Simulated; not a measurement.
# ScAl2: one candidate of a structure search, part 3 of 3

Aim: relax a trial structure of ScAl2 and see where it ends.

DFT PBE, scalar-relativistic, plane waves, PAW. Earlier steps stand in the parts before.

## (6) Relaxing again on a mesh for the new cell

Contents of input.yaml:

```yaml
crystal:
  lattice:
    - [5.2080110913, -2.3641335315, 0.0]
    - [5.2080110913, 2.3641335315, 0.0]
    - [0.0, 0.0, 4.5624577598]
  atoms:
    - { symbol: Sc, position: [0.7298086714, 0.2701913286, 0.25] }
    - { symbol: Sc, position: [0.2701913286, 0.7298086714, 0.75] }
    - { symbol: Al, position: [1.0023039451, 0.6334436437, 0.25] }
    - { symbol: Al, position: [0.3665563563, -0.0023039451, 0.25] }
    - { symbol: Al, position: [-0.0023039451, 0.3665563563, 0.75] }
    - { symbol: Al, position: [0.6334436437, 1.0023039451, 0.75] }
basis:
  ecutwfc: 420
kpoints:
  mp_grid: { grid: [10, 10, 8] }
hamiltonian:
  xc: pbe
scf:
  occupations: { method: gaussian, width: 0.1 }
output:
  forces: true
  stress: true
  eigenvalues: true
relax:
  adjacent_minimum: "off"
  f_tol: 0.01
  max_steps: 80
  cell: { stress_tol: 0.05 }
```

The run is started by

```sh
dft run input.yaml --threads 1 --pin off --max-ram 2560MiB --backend cpu --events-out ev --progress --plain --runs-dir out
```

Log:

```text
Warning: RAYON_NUM_THREADS=1 ignored (pool sized by the plan → 1); use --threads N
Engine: dft, x86_64-unknown-linux-gnu
Pseudopotentials: kind: paw
Pseudopotential: Sc, paw, valence charge 11, recommended cutoff 420 eV (normal), Sc.paw
Pseudopotential: Al, paw, valence charge 3, recommended cutoff 420 eV (normal), Al.paw
Functional definition: PBE
  parameter kappa = 0.804
  parameter beta = 0.06672455060314922
  exchange = pbe_x(kappa = kappa, mu = beta*pi^2/3)
  correlation = pbe_c(beta = beta)
Crystal: 6 atoms, lattice volume = 112.350 Å³
Basis set: ecut = 420 eV, 2197 PW (Γ), exchange–correlation on 80×80×64 points (8 copies of the dense FFT grid, shifted against one another)
Bands: 23, of which v1, the nominal top of the filled ones, is band 17 counted from 1 (16 counted from 0)
Symmetry: 8 space group operations
Space group: Cmcm (ITA 63), of the structure as read, at distance tolerance 4.8e-5 Å
k-points: 155 of 800
Non-local potential: Sc, projectors of the file, l = 0: 3, l = 1: 2, l = 2: 3, l = 3: 1
Non-local potential: Al, projectors of the file, l = 0: 2, l = 1: 2, l = 2: 1
PAW form: soft (Blöchl's): semilocal exchange-correlation on the pseudo side does not see the compensation charge
PAW one-centre angular grid: Sc, 590 points (default); XC on 64 Gauss nodes
PAW one-centre angular grid: Al, 110 points (default); XC on 64 Gauss nodes
Initial density: superposition of atomic densities (neutral atoms: chi_scale 0, normalization atom), corrected by the library's trained network
Initial wavefunctions: pseudopotential atomic-orbital guess
Functional: x = pbe(κ = 0.804, μ = 0.2195149727645171), c = pbe(β = 0.06672455060314922)
SCF iter   1: F=—  HF=-6423.200896 eV  |F-HF|=—  |Δ(HF+E_count)|=         —  Δρ=2.79e-3  dr2=1.69e-2  ethr=1.77e-3  ⟨swp⟩=6.1  Hψ=18208  notcnv=0
preconditioner: auto → Kerker (q_TF=auto, 2.236 Å⁻¹)  [metal: Δε(μ)=0.010 eV  Ē_g=4.715 eV  σ=0.100 eV  W_gap=0.06  n_scr=20 (ndim 8)  ℏωp=14.9 eV  f_vac=0.000  D(μ)=5.37/eV (n_scr^D=46)]
SCF iter   2: F=—  HF=-6423.197929 eV  |F-HF|=—  |Δ(HF+E_count)|=   2.97e-3  Δρ=1.53e-3  dr2=6.24e-3  ethr=4.98e-5  ⟨swp⟩=1.0  Hψ=4809  notcnv=0
SCF iter   3: F=—  HF=-6423.196490 eV  |F-HF|=—  |Δ(HF+E_count)|=   1.44e-3  Δρ=2.43e-4  dr2=8.07e-5  ethr=1.83e-5  ⟨swp⟩=2.0  Hψ=4560  notcnv=0
SCF iter   4: F=—  HF=-6423.196577 eV  |F-HF|=—  |Δ(HF+E_count)|=   8.69e-5  Δρ=6.82e-5  dr2=6.61e-6  ethr=2.37e-7  ⟨swp⟩=2.3  Hψ=5309  notcnv=0
SCF iter   5: F=—  HF=-6423.196576 eV  |F-HF|=—  |Δ(HF+E_count)|=   3.72e-7  Δρ=1.73e-5  dr2=3.16e-7  ethr=1.94e-8  ⟨swp⟩=2.6  Hψ=5596  notcnv=0
SCF iter   6: F=-6423.196576 eV  HF=-6423.196576 eV  |F-HF|=2.38e-9  |Δ(HF+E_count)|=   2.34e-8  Δρ=3.30e-6  dr2=1.28e-8  ethr=2.94e-10  ⟨swp⟩=6.7  Hψ=13203  notcnv=0
SCF 1 converged in 6 iterations: F = -6423.196576 eV  dr2 = 1.28e-8
relax step   1: F+E_penalty+E_count = -6423.19657638 eV  Δ(F+E_penalty+E_count) = +0.000e0 eV  max|allowed force component| = 1.069e-2 eV/Å  Δτ_max = 0.0000 Å  P = +0.018 GPa  Ω = 112.350 Å³  (6 SCF iters, dr2 threshold 1.00e-7 eV, accepted)
Crystal: 6 atoms, lattice volume = 112.399 Å³
Basis set: ecut = 420 eV, 2193 PW (Γ), exchange–correlation on 80×80×64 points (8 copies of the dense FFT grid, shifted against one another)
Initial density: handed on by an earlier stage of this run
Initial wavefunctions: those handed on with the density
iter 1 solved again at ethr=7.76e-7 eV; its pass at ethr=3.10e-3 eV (dr2=2.64e-4 eV) is discarded
SCF iter   1: F=—  HF=-6423.196670 eV  |F-HF|=—  |Δ(HF+E_count)|=         —  Δρ=2.75e-4  dr2=2.76e-4  ethr=7.76e-7  ⟨swp⟩=2.5  Hψ=19419  notcnv=0
preconditioner: auto → Kerker (q_TF=auto, 2.235 Å⁻¹)  [metal: Δε(μ)=0.014 eV  Ē_g=4.708 eV  σ=0.100 eV  W_gap=0.08  n_scr=20 (ndim 8)  ℏωp=14.9 eV  f_vac=0.000  D(μ)=5.55/eV (n_scr^D=46)]
SCF iter   2: F=—  HF=-6423.196633 eV  |F-HF|=—  |Δ(HF+E_count)|=   3.63e-5  Δρ=1.40e-4  dr2=7.15e-5  ethr=7.76e-7  ⟨swp⟩=1.0  Hψ=3572  notcnv=0
SCF iter   3: F=—  HF=-6423.196716 eV  |F-HF|=—  |Δ(HF+E_count)|=   8.30e-5  Δρ=2.56e-5  dr2=1.60e-6  ethr=2.10e-7  ⟨swp⟩=2.0  Hψ=4525  notcnv=0
SCF iter   4: F=—  HF=-6423.196715 eV  |F-HF|=—  |Δ(HF+E_count)|=   1.73e-6  Δρ=5.95e-6  dr2=5.36e-8  ethr=4.70e-9  ⟨swp⟩=2.0  Hψ=4704  notcnv=0
iter 5 did not close the SCF: its close was put off for the readings that it lacked (scf_convergence_deferred on its scf_iter line)
SCF iter   5: F=-6423.196715 eV  HF=-6423.196715 eV  |F-HF|=1.23e-9  |Δ(HF+E_count)|=   8.81e-9  Δρ=1.33e-6  dr2=2.38e-9  ethr=1.58e-10  ⟨swp⟩=2.5  Hψ=5387  notcnv=0
SCF iter   6: F=-6423.196715 eV  HF=-6423.196715 eV  |F-HF|=1.82e-11  |Δ(HF+E_count)|=  5.48e-10  Δρ=1.99e-7  dr2=4.81e-11  ethr=6.99e-12  ⟨swp⟩=1.7  Hψ=10734  notcnv=0
SCF 2 converged in 6 iterations: F = -6423.196715 eV  dr2 = 4.81e-11
relax step   2: F+E_penalty+E_count = -6423.19671453 eV  Δ(F+E_penalty+E_count) = -1.381e-4 eV  max|allowed force component| = 1.264e-2 eV/Å  Δτ_max = 0.0037 Å  P = -0.022 GPa  Ω = 112.399 Å³  energy of the carried Pulay correction = -1.488e-5 eV  (6 SCF iters, dr2 threshold 1.55e-8 eV, accepted)
Crystal: 6 atoms, lattice volume = 112.441 Å³
iter 1 solved again at ethr=1.80e-6 eV; its pass at ethr=3.10e-3 eV (dr2=6.13e-4 eV) is discarded
SCF iter   1: F=—  HF=-6423.196948 eV  |F-HF|=—  |Δ(HF+E_count)|=         —  Δρ=4.17e-4  dr2=6.47e-4  ethr=1.80e-6  ⟨swp⟩=2.0  Hψ=20207  notcnv=0
preconditioner: auto → Kerker (q_TF=auto, 2.235 Å⁻¹)  [metal: Δε(μ)=0.006 eV  Ē_g=4.705 eV  σ=0.100 eV  W_gap=0.03  n_scr=20 (ndim 8)  ℏωp=14.9 eV  f_vac=0.000  D(μ)=5.48/eV (n_scr^D=46)]
SCF iter   2: F=—  HF=-6423.196870 eV  |F-HF|=—  |Δ(HF+E_count)|=   7.77e-5  Δρ=1.95e-4  dr2=1.34e-4  ethr=1.80e-6  ⟨swp⟩=1.2  Hψ=3598  notcnv=0
SCF iter   3: F=—  HF=-6423.196845 eV  |F-HF|=—  |Δ(HF+E_count)|=   2.51e-5  Δρ=5.03e-5  dr2=5.31e-6  ethr=3.93e-7  ⟨swp⟩=1.6  Hψ=3971  notcnv=0
SCF iter   4: F=—  HF=-6423.196940 eV  |F-HF|=—  |Δ(HF+E_count)|=   9.51e-5  Δρ=1.28e-5  dr2=2.68e-7  ethr=1.56e-8  ⟨swp⟩=2.1  Hψ=4477  notcnv=0
iter 5 did not close the SCF: its close was put off for the readings that it lacked (scf_convergence_deferred on its scf_iter line)
SCF iter   5: F=-6423.196940 eV  HF=-6423.196940 eV  |F-HF|=1.17e-9  |Δ(HF+E_count)|=   4.89e-8  Δρ=2.12e-6  dr2=5.19e-9  ethr=7.87e-10  ⟨swp⟩=2.6  Hψ=5619  notcnv=0
SCF iter   6: F=-6423.196940 eV  HF=-6423.196940 eV  |F-HF|=2.12e-10  |Δ(HF+E_count)|=  6.55e-10  Δρ=4.53e-7  dr2=3.41e-10  ethr=1.53e-11  ⟨swp⟩=1.8  Hψ=11144  notcnv=0
SCF 3 converged in 6 iterations: F = -6423.196940 eV  dr2 = 3.41e-10
relax step   3: F+E_penalty+E_count = -6423.19694009 eV  Δ(F+E_penalty+E_count) = -2.256e-4 eV  max|allowed force component| = 2.023e-2 eV/Å  Δτ_max = 0.0051 Å  P = -0.037 GPa  Ω = 112.441 Å³  energy of the carried Pulay correction = -2.765e-5 eV  (6 SCF iters, dr2 threshold 2.81e-8 eV, accepted)
[... 11 lines left out ...]
relax step   4: F+E_penalty+E_count = -6423.19719482 eV  Δ(F+E_penalty+E_count) = -2.547e-4 eV  max|allowed force component| = 1.380e-2 eV/Å  Δτ_max = 0.0070 Å  P = -0.001 GPa  Ω = 112.436 Å³  energy of the carried Pulay correction = -2.603e-5 eV  (6 SCF iters, dr2 threshold 3.00e-8 eV, accepted)
[... 11 lines left out ...]
relax step   5: F+E_penalty+E_count = -6423.19724726 eV  Δ(F+E_penalty+E_count) = -5.243e-5 eV  max|allowed force component| = 1.030e-2 eV/Å  Δτ_max = 0.0120 Å  P = +0.018 GPa  Ω = 112.488 Å³  energy of the carried Pulay correction = -4.185e-5 eV  (6 SCF iters, dr2 threshold 1.19e-8 eV, accepted)
[... 11 lines left out ...]
relax step   6: F+E_penalty+E_count = -6423.19720851 eV  Δ(F+E_penalty+E_count) = +3.874e-5 eV  max|allowed force component| = 7.533e-3 eV/Å  Δτ_max = 0.0055 Å  P = -0.109 GPa  Ω = 112.706 Å³  energy of the carried Pulay correction = -1.077e-4 eV  (6 SCF iters, dr2 threshold 1.20e-8 eV, accepted)
[... 12 lines left out ...]
relax step   7: F+E_penalty+E_count = -6423.19740156 eV  Δ(F+E_penalty+E_count) = -1.930e-4 eV  max|allowed force component| = 6.116e-4 eV/Å  Δτ_max = 0.0034 Å  P = +0.005 GPa  Ω = 112.491 Å³  energy of the carried Pulay correction = -4.277e-5 eV  (6 SCF iters, dr2 threshold 5.44e-8 eV, accepted)
Initial wavefunctions: pseudopotential atomic-orbital guess (no wavefunctions were taken with the density)
iter 1 solved again at ethr=8.75e-8 eV; its pass at ethr=3.10e-3 eV (dr2=2.97e-5 eV) is discarded
SCF iter   1: F=—  HF=-6423.197404 eV  |F-HF|=—  |Δ(HF+E_count)|=         —  Δρ=1.46e-5  dr2=2.58e-8  ethr=8.75e-8  ⟨swp⟩=3.0  Hψ=26748  notcnv=0
preconditioner: auto → Kerker (q_TF=auto, 2.235 Å⁻¹)  [metal: Δε(μ)=0.014 eV  Ē_g=4.694 eV  σ=0.100 eV  W_gap=0.08  n_scr=20 (ndim 8)  ℏωp=14.9 eV  f_vac=0.000  D(μ)=5.44/eV (n_scr^D=46)]
SCF iter   2: F=—  HF=-6423.197499 eV  |F-HF|=—  |Δ(HF+E_count)|=   9.52e-5  Δρ=7.50e-6  dr2=6.21e-9  ethr=7.59e-11  ⟨swp⟩=2.2  Hψ=6131  notcnv=0
SCF iter   3: F=—  HF=-6423.197499 eV  |F-HF|=—  |Δ(HF+E_count)|=   5.98e-8  Δρ=1.18e-6  dr2=2.54e-10  ethr=1.83e-11  ⟨swp⟩=2.4  Hψ=5750  notcnv=0
iter 4 did not close the SCF: its close was put off for the readings that it lacked (scf_convergence_deferred on its scf_iter line)
SCF iter   4: F=-6423.197499 eV  HF=-6423.197499 eV  |F-HF|=1.27e-11  |Δ(HF+E_count)|=   1.39e-9  Δρ=1.70e-7  dr2=1.46e-11  ethr=1.00e-12  ⟨swp⟩=2.8  Hψ=5885  notcnv=0
iter 5 did not close the SCF: its close was put off for the readings that it lacked (scf_convergence_deferred on its scf_iter line)
SCF iter   5: F=-6423.197499 eV  HF=-6423.197499 eV  |F-HF|=0.00e0  |Δ(HF+E_count)|=  1.46e-11  Δρ=3.65e-8  dr2=1.20e-12  ethr=1.00e-12  ⟨swp⟩=1.0  Hψ=3565  notcnv=0
iter 6 did not close the SCF: its close was put off for the readings that it lacked (scf_convergence_deferred on its scf_iter line)
SCF iter   6: F=-6423.197499 eV  HF=-6423.197499 eV  |F-HF|=0.00e0  |Δ(HF+E_count)|=    0.00e0  Δρ=6.55e-9  dr2=4.88e-14  ethr=1.00e-12  ⟨swp⟩=1.0  Hψ=3565  notcnv=0
iter 7 did not close the SCF: its close was put off for the readings that it lacked (scf_convergence_deferred on its scf_iter line)
SCF iter   7: F=-6423.197499 eV  HF=-6423.197499 eV  |F-HF|=9.09e-13  |Δ(HF+E_count)|=  2.73e-12  Δρ=1.58e-9  dr2=3.59e-15  ethr=1.00e-12  ⟨swp⟩=1.0  Hψ=3565  notcnv=0
SCF iter   8: F=-6423.197499 eV  HF=-6423.197499 eV  |F-HF|=1.82e-12  |Δ(HF+E_count)|=  9.09e-13  Δρ=5.05e-10  dr2=2.40e-16  ethr=1.00e-12  ⟨swp⟩=1.0  Hψ=7816  notcnv=0
SCF 8 converged in 8 iterations: F = -6423.197499 eV  dr2 = 2.40e-16
relax step   8: F+E_penalty+E_count = -6423.19749948 eV  Δ(F+E_penalty+E_count) = -9.793e-5 eV  max|allowed force component| = 5.999e-4 eV/Å  Δτ_max = 0.0000 Å  P = +0.006 GPa  Ω = 112.491 Å³  stress off target by 1.27e-2 GPa  SCF on the basis re-selected at this cell (its energy is not comparable with the rows above)  (8 SCF iters)
basis re-selected at this cell: Δ(F+E_penalty+E_count) = -9.793e-5 eV, ΔP = +0.001 GPa vs the last step (what re-selecting the basis moved, of the pressure what is left beyond the Pulay correction that the steps carried, after the strain that the cell walked since its last selection, with what the two solves' SCF thresholds leave and, on support functions, any second-order correction that the steps lacked; it is no measure of the basis error at this ecutwfc). This SCF's stress stands 1.27e-2 GPa from its target on what of the cell is left free (relax.cell.stress_tol is 5.00e-2 GPa) and its largest allowed force component is 6.00e-4 eV/Å (relax.f_tol is 1.00e-2 eV/Å): within both
SCF converged after 8 iterations
Free energy (F): -6423.197499 eV
Harris-Foulkes:  -6423.197499 eV  (|F-HF|=1.82e-12)
Internal energy: -6423.170312 eV  (E = F + TS)
E sigma→0 (E₀):  -6423.183906 eV
Entropy (-TS):   -0.027187 eV (-4.531 meV/atom)
Fermi energy:    8.692369 eV
--- Per-component energies (eV) ---
  E_band       = -299.634098
  E_kinetic    = 613.922090
  E_local      = -2039.500508  (includes V_loc(G=0)·N_el)
  E_nonlocal   = 208.560105
  E_hartree    = 769.930298
  E_xc         = -367.954826
  E_vxc        = -374.602679  (∫ρ·V_xc dr)
  E_paw        = -3781.192894  (= ΣΔE_a)
  E_vpaw       = -247.873712  (= ΣTr[D̂ρ^β])
  E_aug_tail   = 0.000011  (compensation charges beyond the density's cutoff)
  E_ewald      = -1826.934587
  E_smearing   = -0.027187  (= −TS)
  E_closure    = -0.000000  (closes the sum)
  Σ components = -6423.197499   (vs F -6423.197499, Δ=0.00e0)
--- Forces (eV/Å), atoms counted from 1 ---
  atom   1  Sc     0.00000000    -0.00058731    -0.00000000
  atom   2  Sc    -0.00000000     0.00058731     0.00000000
  atom   3  Al     0.00051843     0.00059990    -0.00000000
  atom   4  Al    -0.00051843     0.00059990     0.00000000
  atom   5  Al    -0.00051843    -0.00059990     0.00000000
  atom   6  Al     0.00051843    -0.00059990    -0.00000000
  max |Σ_I F_I| component: 1.39e-17 eV/Å
--- Stress (GPa, compression-positive) ---
       -0.001197       0.000000      -0.000000
        0.000000       0.012686      -0.000000
       -0.000000      -0.000000       0.007526
  P = ⅓ Tr σ = 0.0063 GPa (0.063 kbar)
--- Band table (eV; the first three rows and the last of 155) ---
  k-point 0: bands = ["-40.7323", "-40.6918", "-19.4912", "-19.4802", "-19.3542", "-19.3039", "-19.3015", "-19.2957", "-0.8256", "4.5847", "5.3308", "5.4502", "5.8436", "5.9215", "6.0834", "7.5009", "8.1705", "8.7126", "9.0131", "9.8990", "10.2809", "11.0839", "11.6238"]
  k-point 1: bands = ["-40.7307", "-40.6933", "-19.4856", "-19.4761", "-19.3522", "-19.3070", "-19.3057", "-19.3022", "-0.7113", "4.3189", "4.6722", "5.5676", "5.9786", "6.1498", "6.3821", "7.9097", "8.1071", "8.7608", "9.0082", "9.7383", "9.8597", "11.1249", "11.6120"]
  k-point 2: bands = ["-40.7263", "-40.6976", "-19.4705", "-19.4646", "-19.3465", "-19.3219", "-19.3197", "-19.3109", "-0.3706", "3.0634", "4.9307", "5.9020", "6.1463", "6.3203", "6.7502", "7.3289", "8.6706", "8.9906", "9.0806", "9.2914", "9.4263", "11.2407", "11.2658"]
  k-point 154: bands = ["-40.7118", "-40.7118", "-19.4412", "-19.4412", "-19.3512", "-19.3512", "-19.3293", "-19.3293", "1.4140", "1.4140", "4.0891", "4.0891", "6.5628", "6.5628", "7.4568", "7.4568", "9.0902", "9.0902", "9.5257", "9.5257", "10.2418", "10.2418", "10.5885"]
--- Relaxed structure (7 steps of the walk, 7 accepted, 1 SCFs on fresh bases) ---
  F+E_penalty+E_count = -6423.19749948 eV   max|allowed force component| = 5.999e-4 eV/Å   (the final SCF, on the basis selected at the relaxed cell)
  cell:  # Å, volume = 112.4913 Å³
    - [5.164665512687218, -2.3902793608413386, -1.2699784597639532e-18]
    - [5.164665512687218, 2.3902793608413386, 1.2699784597639566e-18]
    - [1.4568172573596419e-33, 2.450886551595324e-18, 4.5561510947251715]
  atoms:
    - { symbol: Sc, position: [0.7287583318948886, 0.2712416681051114, 0.24999999999999997] }
    - { symbol: Sc, position: [0.2712416681051114, 0.7287583318948886, 0.7499999999999998] }
    - { symbol: Al, position: [0.9977706225239775, 0.6362814178638074, 0.24999999999999997] }
    - { symbol: Al, position: [0.3637185821361923, 0.002229377476022365, 0.24999999999999997] }
    - { symbol: Al, position: [0.0022293774760223655, 0.3637185821361923, 0.7499999999999998] }
    - { symbol: Al, position: [0.6362814178638074, 0.9977706225239775, 0.7499999999999998] }
```

Wall time 6.6 min (1 thread of Intel Xeon at 2.50GHz (Skylake/Cascade Lake), shared host); peak memory 0.64 GiB.

Step by step:

```csv
step,energy from step 1 (eV/cell),largest force component (eV/Å),pressure (GPa),volume (Å³)
1,0.0000,0.0107,0.02,112.35
2,-0.0001,0.0126,-0.02,112.40
3,-0.0004,0.0202,-0.04,112.44
4,-0.0006,0.0138,0.00,112.44
5,-0.0007,0.0103,0.02,112.49
6,-0.0006,0.0075,-0.11,112.71
7,-0.0008,0.0006,0.00,112.49
8,-0.0009,0.0006,0.01,112.49
```

Step 1 is the start. Step 8 repeats the geometry before it on a plane-wave basis chosen anew for that cell, so its energy need not be comparable with the rows above.

Lengths and angles in the start's conventional setting:

|  | before | after | change |
| --- | --- | --- | --- |
| a (Å) | 10.416 | 10.329 | -0.8 % |
| b (Å) | 4.728 | 4.781 | +1.1 % |
| c (Å) | 4.562 | 4.556 | -0.1 % |
| volume (Å³/atom) | 18.72 | 18.75 | +0.1 % |
| shortest distance (Å) | 2.755 | 2.747 | -0.3 % |
| space group (0.01 Å) | Cmcm | Cmcm | same |

The run keeps the 8 symmetry operations of the start, so it could not have lowered the symmetry.

## (7) A further run, with the input changed

Contents of input.yaml:

```yaml
crystal:
  lattice:
    - [5.1646655127, -2.3902793608, 0.0]
    - [5.1646655127, 2.3902793608, 0.0]
    - [0.0, 0.0, 4.5561510947]
  atoms:
    - { symbol: Sc, position: [0.7287583319, 0.2712416681, 0.25] }
    - { symbol: Sc, position: [0.2712416681, 0.7287583319, 0.75] }
    - { symbol: Al, position: [0.9977706225, 0.6362814179, 0.25] }
    - { symbol: Al, position: [0.3637185821, 0.0022293775, 0.25] }
    - { symbol: Al, position: [0.0022293775, 0.3637185821, 0.75] }
    - { symbol: Al, position: [0.6362814179, 0.9977706225, 0.75] }
basis:
  ecutwfc: 420
kpoints:
  mp_grid: { grid: [10, 10, 8] }
hamiltonian:
  xc: pbe
scf:
  occupations: { method: gaussian, width: 0.1 }
  convergence: { dr2_threshold: 1.0e-20 }
  max_iter: 60
output:
  forces: true
  eigenvalues: true
  stress: true
```

The run is started by

```sh
dft run input.yaml --threads 1 --pin off --max-ram 2560MiB --backend cpu --events-out ev --progress --plain --runs-dir out
```

Log, cut to the lines that bear on the results:

```text
Warning: RAYON_NUM_THREADS=1 ignored (pool sized by the plan → 1); use --threads N
[...]
Pseudopotentials: kind: paw
Pseudopotential: Sc, paw, valence charge 11, recommended cutoff 420 eV (normal), Sc.paw
Pseudopotential: Al, paw, valence charge 3, recommended cutoff 420 eV (normal), Al.paw
Functional definition: PBE
[...]
Crystal: 6 atoms, lattice volume = 112.491 Å³
[...]
  atom   3  Al     0.00051843     0.00059990     0.00000000
  atom   4  Al    -0.00051843     0.00059990     0.00000000
  atom   5  Al    -0.00051843    -0.00059990     0.00000000
  atom   6  Al     0.00051843    -0.00059990     0.00000000
[...]
--- Stress (GPa, compression-positive) ---
       -0.001197       0.000000       0.000000
        0.000000       0.012686       0.000000
        0.000000       0.000000       0.007526
  P = ⅓ Tr σ = 0.0063 GPa (0.063 kbar)
--- Band table (eV; the first three rows and the last of 155) ---
[... band rows left out ...]
[...]
```

Wall time 67 s (1 thread of Intel Xeon at 2.50GHz (Skylake/Cascade Lake), shared host); peak memory 0.6 GiB.

## (8) Can this result be trusted?

The program finished normally. Convergence says nothing about whether the input makes sense.

Look at the input: scf.convergence.dr2_threshold is 1.0e-20. The risk: threshold needlessly tight. No harm here: the energy lies within 1 meV an atom of the sound run's.

To undo it: delete scf.convergence.dr2_threshold (the default then holds).

| run | ending | energy change | pressure (GPa) | gap (eV) | force (eV/Å) | cycles | time |
| --- | --- | --- | --- | --- | --- | --- | --- |
| step 6 | converged | 0 | 0.0 | 0.00 | 0.00 | - | 6.6 min |
| altered | converged | 0.0 meV/atom | 0.0 | 0.00 | 0.00 | 16 | 67 s |

With the changed convergence setting the energy agrees within 0.5 meV/atom.

## (9) Summary of results

The summary covers parts 1 to 3. Changes of volume or cell count from the first structure of part 1.

| quantity | value |
| --- | --- |
| symmetry at the end (tolerance 0.05 Å) | space group Cmcm (No. 63) |
| conventional cell | a = 10.329 Å, b = 4.781 Å, c = 4.556 Å, α = 90.00°, β = 90.00°, γ = 90.00° |
| volume | 18.75 Å³/atom |
| energy over the elements | -0.26 eV/atom |
| gap on the mesh | none (metal) |

In words: The space group Cmcm (No. 63) is kept, and the volume per atom grows by 13.2 % from the first guess. A negative formation energy is needed for stability but isn't enough; other structures and compounds were not set against it here. No finished test with a distortion of lower symmetry is shown, so the end may be a saddle point. Other magnetic orders were not searched.
